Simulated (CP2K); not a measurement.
**SnTe (SMILES [Sn][Te]): HF/STO-3G**

What is the vertical ionisation energy of SnTe at HF/STO-3G? 

The results are computed with CP2K 2026.2.

6 further runs of the same task are left out: 4 that didn't finish, 2 set aside as unsound or not needed.

**1. The structure to begin with**

The species is SnTe (2 atoms), meant as a singlet with charge 0. SMILES: `[Sn][Te]`. Geometry: relaxed at PBE0-D4/def2-TZVP.

Bond lengths: Sn1–Te2 2.518 Å.

**2. The energy at HF/STO-3G**

calc.inp reads:

```
&GLOBAL
   PROJECT_NAME calc
   RUN_TYPE ENERGY
   PRINT_LEVEL MEDIUM
&END GLOBAL
&FORCE_EVAL
   METHOD QUICKSTEP
   &DFT
      BASIS_SET_FILE_NAME ./sto_3g.basis
      POTENTIAL_FILE_NAME POTENTIAL
      &QS
         METHOD GAPW
         EPS_DEFAULT 1.0E-10
      &END QS
      &MGRID
         CUTOFF 280
         REL_CUTOFF 50
         NGRIDS 4
      &END MGRID
      &POISSON
         PERIODIC NONE
         POISSON_SOLVER WAVELET
      &END POISSON
      &SCF
         SCF_GUESS ATOMIC
         EPS_SCF 1.0E-07
         MAX_SCF 100
         ADDED_MOS 3
         &DIAGONALIZATION
            ALGORITHM STANDARD
         &END DIAGONALIZATION
         &MIXING
            METHOD DIRECT_P_MIXING
            ALPHA 0.4
         &END MIXING
      &END SCF
      &XC
         &XC_FUNCTIONAL NONE
         &END XC_FUNCTIONAL
         &HF
            FRACTION 1
            &SCREENING
               EPS_SCHWARZ 1.0E-10
            &END SCREENING
            &MEMORY
               MAX_MEMORY 1050
            &END MEMORY
         &END HF
      &END XC
      &PRINT
         &MOMENTS
            PERIODIC F
            REFERENCE COM
            MAX_MOMENT 1
         &END MOMENTS
         &MO ON
            ENERGIES T
            OCCUPATION_NUMBERS T
            NDIGITS 6
            &EACH
               QS_SCF 0
            &END EACH
            ADD_LAST NUMERIC
         &END MO
         &LOWDIN ON
         &END LOWDIN
         &HIRSHFELD OFF
         &END HIRSHFELD
      &END PRINT
   &END DFT
   &SUBSYS
      &CELL
         ABC 12.5 12.5 12.5
         PERIODIC NONE
      &END CELL
      &COORD
         Sn     0.000000     0.000000     0.009440
         Te     0.000000     0.000000     2.527330
      &END COORD
      &TOPOLOGY
         &CENTER_COORDINATES
         &END CENTER_COORDINATES
      &END TOPOLOGY
      &KIND Sn
         BASIS_SET STO-3G
         POTENTIAL ALL
         LEBEDEV_GRID 194
         RADIAL_GRID 100
         &POTENTIAL
            10 20 20
            0.50000000 0
         &END POTENTIAL
      &END KIND
      &KIND Te
         BASIS_SET STO-3G
         POTENTIAL ALL
         LEBEDEV_GRID 194
         RADIAL_GRID 100
         &POTENTIAL
            10 22 20
            0.50000000 0
         &END POTENTIAL
      &END KIND
   &END SUBSYS
&END FORCE_EVAL
```

The run is started by

```sh
OMP_NUM_THREADS=1 cp2k.psmp -i calc.inp -o calc.out
```

Output:

```text
CP2K| version string:                                       CP2K version 2026.2
 CP2K| Input file name                                                  calc.inp

 GLOBAL| Basis set file name                                      ./sto_3g.basis
 GLOBAL| Potential file name                                           POTENTIAL
 GLOBAL| Coordinate file name                                      __STD_INPUT__
 GLOBAL| Method name                                                        CP2K
 GLOBAL| Project name                                                       calc
 GLOBAL| Run type                                                         ENERGY
 GLOBAL| FFT library                                                       FFTW3
 GLOBAL| Diagonalization library                                       ScaLAPACK
 GLOBAL| Global print level                                               MEDIUM
 GLOBAL| Total number of message passing processes                             1
 GLOBAL| Number of threads for this process                                    1
 GLOBAL| CPU model name                                                  UNKNOWN

 CELL| Volume [angstrom^3]:                                          1953.125000
 CELL| Vector a [angstrom]:      12.500     0.000     0.000   |a| =    12.500000
 CELL| Vector b [angstrom]:       0.000    12.500     0.000   |b| =    12.500000
 CELL| Vector c [angstrom]:       0.000     0.000    12.500   |c| =    12.500000
 CELL| Angle (b,c), alpha [degree]:                                    90.000000
 CELL| Angle (a,c), beta  [degree]:                                    90.000000
 CELL| Angle (a,b), gamma [degree]:                                    90.000000
 CELL| Numerically orthorhombic:                                             YES
 CELL| Periodicity                                                          NONE

 GENERATE|  Preliminary Number of Bonds generated:                             0
 GENERATE|  Achieved consistency in connectivity generation.

 DFT| Spin restricted Kohn-Sham (RKS) calculation                            RKS
 DFT| Multiplicity                                                             1
 DFT| Number of spin states                                                    1
 DFT| Charge                                                                   0
 DFT| Self-interaction correction (SIC)                                       NO
 DFT| Cutoffs: density                                              1.000000E-10
 DFT|          gradient                                             1.000000E-10
 DFT|          tau                                                  1.000000E-10
 DFT|          cutoff_smoothing_range                               0.000000E+00
 DFT| XC density smoothing                                                  NONE
 DFT| XC derivatives                                                          PW

 FUNCTIONAL| NO EXCHANGE-CORRELATION FUNCTIONAL USED.

 QS| Method:                                                                GAPW
 QS| Density plane wave grid type                        NON-SPHERICAL FULLSPACE
 QS| Number of grid levels:                                                    4
 QS| Density cutoff [a.u.]:                                                140.0
 QS| Multi grid cutoff [a.u.]: 1) grid level                               140.0
 QS|                           2) grid level                                46.7
 QS|                           3) grid level                                15.6
 QS|                           4) grid level                                 5.2
 QS| Grid level progression factor:                                          3.0
 QS| Relative density cutoff [a.u.]:                                        25.0
 QS| Interaction thresholds: eps_pgf_orb:                                1.0E-05
 QS|                         eps_filter_matrix:                          0.0E+00
 QS|                         eps_core_charge:                            1.0E-12
 QS|                         eps_rho_gspace:                             1.0E-10
 QS|                         eps_rho_rspace:                             1.0E-10
 QS|                         eps_gvg_rspace:                             1.0E-05
 QS|                         eps_ppl:                                    1.0E-02
 QS|                         eps_ppnl:                                   1.0E-07
 QS| GAPW|      One center basis from orbital basis primitives
 QS| GAPW|                   eps_fit:                                    1.0E-04
 QS| GAPW|                   eps_iso:                                    1.0E-12
 QS| GAPW|                   eps_svd:                                    1.0E-08
 QS| GAPW|                   eps_cpc:                                    1.0E-10
 QS| GAPW|   atom-r-grid: quadrature:                                     GC_LOG
 QS| GAPW|      atom-s-grid:  max l :                                          4
 QS| GAPW|      max_l_rho0 :                                                   2

 ATOMIC KIND INFORMATION

  1. Atomic kind: Sn                                    Number of atoms:       1

     Orbital Basis Set                                                    STO-3G

       Number of orbital shell sets:                                           5
       Number of orbital shells:                                              11
       Number of primitive Cartesian functions:                               15
       Number of Cartesian basis functions:                                   29
[... 134 lines left out ...]
 Number of electrons:                                                        102
 Number of occupied orbitals:                                                 51
 Number of molecular orbitals:                                                54

 Number of orbital functions:                                                 54
 Number of independent orbital functions:                                     54

 SCF WAVEFUNCTION OPTIMIZATION

  Step     Update method      Time    Convergence         Total energy    Change
  ------------------------------------------------------------------------------

     1 P_Mix/Diag. 0.40E+00    4.2     0.65891732    -12510.2138203256 -1.25E+04
     2 P_Mix/Diag. 0.40E+00    0.7     0.46688966    -12510.2735497874 -5.97E-02
     3 P_Mix/Diag. 0.40E+00    0.7     0.35440188    -12510.3268817802 -5.33E-02
     4 P_Mix/Diag. 0.40E+00    0.7     0.23135495    -12510.3710023173 -4.41E-02
     5 P_Mix/Diag. 0.40E+00    0.7     0.14327318    -12510.4023887775 -3.14E-02
     6 P_Mix/Diag. 0.40E+00    0.7     0.08718621    -12510.4230439498 -2.07E-02
     7 DIIS/Diag.  0.26E-02    0.7     0.05270596    -12510.4361072203 -1.31E-02
     8 DIIS/Diag.  0.39E-03    0.7     0.00108205    -12510.4566906214 -2.06E-02
     9 DIIS/Diag.  0.68E-03    0.7     0.00075232    -12510.4566903632  2.58E-07
    10 DIIS/Diag.  0.67E-04    0.7     0.00008969    -12510.4566907522 -3.89E-07
    11 DIIS/Diag.  0.15E-04    0.7     0.00001851    -12510.4566907562 -3.92E-09
    12 DIIS/Diag.  0.19E-05    0.7     0.00000285    -12510.4566907563 -1.87E-10
    13 DIIS/Diag.  0.23E-06    0.7     0.00000062    -12510.4566907563 -1.82E-12
    14 DIIS/Diag.  0.11E-06    0.7     0.00000013    -12510.4566907563  1.82E-12
    15 DIIS/Diag.  0.92E-07    0.7     0.00000003    -12510.4566907563 -7.28E-12

  *** SCF run converged in    15 steps ***

  Electronic density on regular grids:        -51.2425795961       50.7574204039
  Core density on regular grids:              102.0000000000        0.0000000000
  Hard and soft densities (Lebedev):         -102.0530690488      -51.2956474157
  Total Rho_soft + Rho1_hard - Rho1_soft     -102.0000012292
  Total charge density (r-space):              -0.0000012292
  Total Rho_soft + Rho0_soft (g-space):        -0.0000017499

  Overlap energy of the core charge distribution:               0.00000000933481
  Self energy of the core charge distribution:              -2936.04259278252403
  Core Hamiltonian energy:                                 -10802.36342061563300
  Hartree energy:                                             422.06908645432486
  Exchange-correlation energy:                                  0.00000000000000
  Hartree-Fock Exchange energy:                              -328.97055102008301

  GAPW| Exc from hard and soft atomic rho1:                     0.00000000000000
  GAPW| local Eh = 1 center integrals:                       1134.85078719823446

  Total energy:                                            -12510.45669075634760

 MO| EIGENVALUES AND OCCUPATION NUMBERS
 MO|
 MO|  Index      Eigenvalue [a.u.]        Eigenvalue [eV]             Occupation
 MO|      1           -1118.541380          -30437.058840               2.000000
 MO|      2           -1029.862627          -28023.987272               2.000000
 MO|      3            -168.982745           -4598.254334               2.000000
[... 50 lines of this table left out ...]
 MO|     54               0.374078              10.179187               0.000000
 MO| Sum:                                                             102.000000
 MO| E(Fermi):           -0.201429 a.u.         -5.481164 eV
 MO| Band gap:            0.343613 a.u.          9.350174 eV

 !-----------------------------------------------------------------------------!
                     Mulliken Population Analysis

 #  Atom  Element  Kind  Atomic population                           Net charge
       1     Sn       1         49.573222                              0.426778
       2     Te       2         52.426778                             -0.426778
 # Total charge                            102.000000                 -0.000000

 !-----------------------------------------------------------------------------!

 LOWDIN POPULATION ANALYSIS

 #  Atom  Element  Kind  Atomic population                           Net charge
       1     Sn       1         49.621965                              0.378035
       2     Te       2         52.378035                             -0.378035
 # Total charge                            102.000000                  0.000000

 ELECTRIC/MAGNETIC MOMENTS
  Reference Point [Bohr]             11.81078833     11.81078833     11.89665514
  Charges
    Electronic=   -102.00000000    Core=   102.00000000    Total=     0.00000000
  Dipoles are based on the traditional operator.
  Dipole moment [Debye]
    X= -0.2444953E-12 Y= -0.6051453E-12 Z= -0.4206662E+01  Total=      4.2066621

 ENERGY| Total FORCE_EVAL ( QS ) energy [hartree]         -12510.456690756347598

 MEMORY| Estimated peak process memory [MiB]                                 698

 -------------------------------------------------------------------------------
 ----                             MULTIGRID INFO                            ----
 -------------------------------------------------------------------------------
 count for grid        1:          16497          cutoff [a.u.]          140.00
 count for grid        2:           1036          cutoff [a.u.]           46.67
 count for grid        3:            217          cutoff [a.u.]           15.56
 count for grid        4:             16          cutoff [a.u.]            5.19
 total gridlevel count  :          17766

 -------------------------------------------------------------------------------
 -                                                                             -
 -                                T I M I N G                                  -
 -                                                                             -
 -------------------------------------------------------------------------------
 SUBROUTINE                       CALLS  ASD         SELF TIME        TOTAL TIME
                                MAXIMUM       AVERAGE  MAXIMUM  AVERAGE  MAXIMUM
 CP2K                                 1  1.0    0.017    0.017   14.538   14.538
 qs_energies                          1  2.0    0.000    0.000   14.121   14.121
 scf_env_do_scf                       1  3.0    0.000    0.000   13.946   13.946
 scf_env_do_scf_inner_loop           15  4.0    0.001    0.001   13.945   13.945
 qs_ks_update_qs_env                 15  5.0    0.000    0.000   12.111   12.111
 rebuild_ks_matrix                   15  6.0    0.000    0.000   12.111   12.111
 qs_ks_build_kohn_sham_matrix        15  7.0    0.002    0.002   12.111   12.111
 fft_wrap_pw1pw2                    200  9.2    0.002    0.002    5.690    5.690
 pw_poisson_solve                    15  8.0    0.491    0.491    5.538    5.538
 fft_wrap_pw1pw2_140                107 10.0    0.130    0.130    5.349    5.349
 hfx_ks_matrix                       15  8.0    0.000    0.000    3.371    3.371
 integrate_four_center               15  9.0    0.002    0.002    3.370    3.370
 fft3d_s                            201 11.2    3.201    3.201    3.206    3.206
 ps_wavelet_solve                    15  9.0    2.286    2.286    2.358    2.358
 qs_rho_update_rho_low               16  5.0    0.000    0.000    1.981    1.981
 -------------------------------------------------------------------------------

 -------------------------------------------------------------------------------
```

Run time: 15 s. Hardware: 1 thread of Arm Neoverse V2, shared host; peak memory 0.73 GiB.

(Part 1 of 2 ends here.)
